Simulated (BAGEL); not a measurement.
# HF/3-21G (density fitting with qzvpp-jkfit) run of CH3FGe (SMILES [CH3][Ge][F])

Aim: the energy change on altering one bond length of CH3FGe at HF/3-21G (density fitting with qzvpp-jkfit), from 2 runs. 

Program for the calculation: BAGEL 1.2.2.

1 further run of the same task is left out (set aside as unsound or not needed).

## 1. The system as given

CH3FGe: 6 atoms, total charge 0, spin state singlet. As SMILES, `[CH3][Ge][F]`. Geometry: relaxed at PBE0-D4/def2-TZVP.

Bond lengths: C1–Ge2 1.981 Å, Ge2–F3 1.766 Å, C1–H4 1.092 Å, C1–H5 1.095 Å, C1–H6 1.095 Å. Angles: C1–Ge2–F3 95.0°, Ge2–C1–H4 112.8°, Ge2–C1–H5 108.9°, Ge2–C1–H6 109.0°, H4–C1–H5 109.4°, H4–C1–H6 109.5°, H5–C1–H6 107.1°.

## 2. A single-point energy at HF/3-21G (density fitting with qzvpp-jkfit)

File input.json:

```json
{ "bagel": [

{
  "title": "molecule",
  "basis": "3-21g",
  "df_basis": "qzvpp-jkfit",
  "angstrom": true,
  "geometry": [
    { "atom": "C", "xyz": [      -0.297300,       0.450300,      -0.197800 ] },
    { "atom": "Ge", "xyz": [       1.362700,      -0.249000,       0.627600 ] },
    { "atom": "F", "xyz": [       0.852000,      -1.939400,       0.592000 ] },
    { "atom": "H", "xyz": [      -0.282700,       1.534200,      -0.326300 ] },
    { "atom": "H", "xyz": [      -1.150400,       0.170400,       0.429400 ] },
    { "atom": "H", "xyz": [      -0.442100,      -0.030400,      -1.171000 ] }
  ]
},

{
  "title": "hf",
  "charge": 0
},

{
  "title": "print",
  "file": "orbitals.molden",
  "orbitals": true
}

]}
```

Started as:

```
$ BAGEL_NUM_THREADS=1 BAGEL input.json > input.out
```

The log of the run:

```text
* using 1 threads per process

  ===============================================================
  ===============================================================

  *** Geometry ***

  { "atom" : "C", "xyz" : [     -0.561816,      0.850944,     -0.373788 ] },
  { "atom" : "Ge", "xyz" : [      2.575130,     -0.470542,      1.185992 ] },
  { "atom" : "F", "xyz" : [      1.610047,     -3.664935,      1.118718 ] },
  { "atom" : "H", "xyz" : [     -0.534226,      2.899218,     -0.616618 ] },
  { "atom" : "H", "xyz" : [     -2.173941,      0.322009,      0.811448 ] },
  { "atom" : "H", "xyz" : [     -0.835448,     -0.057448,     -2.212869 ] },

  Number of auxiliary basis functions:      472

  Since a DF basis is specified, we compute 2- and 3-index integrals:
    o Being stored without compression. Storage requirement is 0.008 GB

  Number of basis functions:       46
  Number of electrons      :       50

    * METHOD: MOLECULE                             0.16

  *** RHF ***

  === Nuclear Repulsion ===
   181.7766031298

      * DIIS with orbital gradients will be used.

  === RHF iteration (3-21g) ===
      0      -2203.53752930          0.02723719           0.03
      1      -2203.63318108          0.01679454           0.03
      2      -2203.67519180          0.00160695           0.03
      3      -2203.67612329          0.00065282           0.03
      4      -2203.67627590          0.00016622           0.03
      5      -2203.67629218          0.00003034           0.03
      6      -2203.67629273          0.00000806           0.03
      7      -2203.67629276          0.00000166           0.03
      8      -2203.67629277          0.00000044           0.03
      9      -2203.67629277          0.00000013           0.03
     10      -2203.67629277          0.00000003           0.03
     11      -2203.67629277          0.00000001           0.03
     12      -2203.67629277          0.00000000           0.03
    * SCF iteration converged.

    * Permanent dipole moment:
           (    0.022719,    -0.811939,     0.102984) a.u.

    * METHOD: HF                                   0.55

    * METHOD: PRINT                                0.01

  ===============================================================
```

Run time: 0.85 s. Hardware: 1 thread of Arm Neoverse V1, shared host.

## 3. The distorted shape

File input.json:

```json
{ "bagel": [

{
  "title": "molecule",
  "basis": "3-21g",
  "df_basis": "qzvpp-jkfit",
  "angstrom": true,
  "geometry": [
    { "atom": "C", "xyz": [       0.129228,       0.590243,      -0.511384 ] },
    { "atom": "Ge", "xyz": [       1.789228,      -0.109057,       0.314016 ] },
    { "atom": "F", "xyz": [       1.278528,      -1.799457,       0.278416 ] },
    { "atom": "H", "xyz": [       0.143828,       1.674143,      -0.639884 ] },
    { "atom": "H", "xyz": [      -1.150400,       0.170400,       0.429400 ] },
    { "atom": "H", "xyz": [      -0.015572,       0.109543,      -1.484584 ] }
  ]
},

{ "title": "hf", "charge": 0 },

{ "title": "print", "file": "orbitals.molden", "orbitals": true }

]}
```

Started as:

```
$ BAGEL_NUM_THREADS=1 BAGEL input.json > input.out
```

The log of the run:

```text
* using 1 threads per process

  ===============================================================
  ===============================================================

  *** Geometry ***

  { "atom" : "C", "xyz" : [      0.244206,      1.115398,     -0.966376 ] },
  { "atom" : "Ge", "xyz" : [      3.381151,     -0.206088,      0.593404 ] },
  { "atom" : "F", "xyz" : [      2.416068,     -3.400481,      0.526130 ] },
  { "atom" : "H", "xyz" : [      0.271796,      3.163672,     -1.209206 ] },
  { "atom" : "H", "xyz" : [     -2.173941,      0.322009,      0.811448 ] },
  { "atom" : "H", "xyz" : [     -0.029427,      0.207006,     -2.805457 ] },

  Number of auxiliary basis functions:      472

  Since a DF basis is specified, we compute 2- and 3-index integrals:
    o Being stored without compression. Storage requirement is 0.008 GB

  Number of basis functions:       46
  Number of electrons      :       50

    * METHOD: MOLECULE                             0.16

  *** RHF ***

  === Nuclear Repulsion ===
   179.6762461905

      * DIIS with orbital gradients will be used.

  === RHF iteration (3-21g) ===
      0      -2203.45829020          0.02657599           0.03
      1      -2203.55051165          0.01687442           0.03
      2      -2203.59306670          0.00159464           0.03
      3      -2203.59406765          0.00069466           0.03
      4      -2203.59420609          0.00016604           0.03
      5      -2203.59422037          0.00003710           0.03
      6      -2203.59422125          0.00000960           0.03
      7      -2203.59422130          0.00000141           0.03
      8      -2203.59422131          0.00000039           0.03
      9      -2203.59422131          0.00000016           0.03
     10      -2203.59422131          0.00000007           0.03
     11      -2203.59422131          0.00000003           0.03
     12      -2203.59422131          0.00000001           0.03
     13      -2203.59422131          0.00000000           0.03
    * SCF iteration converged.

    * Permanent dipole moment:
           (   -0.158057,    -0.846757,     0.193976) a.u.

    * METHOD: HF                                   0.56

    * METHOD: PRINT                                0.01

  ===============================================================
```

Wall time 0.85 s (1 thread of Arm Neoverse V1, shared host).

## 4. Outcome

At HF/3-21G (density fitting with qzvpp-jkfit):

| quantity | value |
| --- | --- |
| first shape: total energy | -2203.67629 Eh |
| first shape: dipole moment | 2.08 D |
| first shape: HOMO energy | -9.07 eV |
| first shape: LUMO energy | 0.93 eV |
| first shape: HOMO–LUMO gap | 10.00 eV |
| distorted shape: total energy | -2203.59422 Eh |
| distorted shape: dipole moment | 2.24 D |
| distorted shape: HOMO energy | -9.16 eV |
| distorted shape: LUMO energy | 0.78 eV |
| distorted shape: HOMO–LUMO gap | 9.95 eV |
| energy change with the C1–H5 bond stretched from 1.095 to 1.643 Å | 2.233 eV |

In words: One bond (distorted shape) is far stretched, which a spin-restricted single reference describes badly; a broken-symmetry solution may lie lower. With the C1–H5 bond stretched from 1.095 to 1.643 Å the energy rises by 2.23 eV (52 kcal/mol). The first shape isn't relaxed at this level, so the change isn't measured from a minimum. A restricted reference can't describe the breaking bond well at this length.
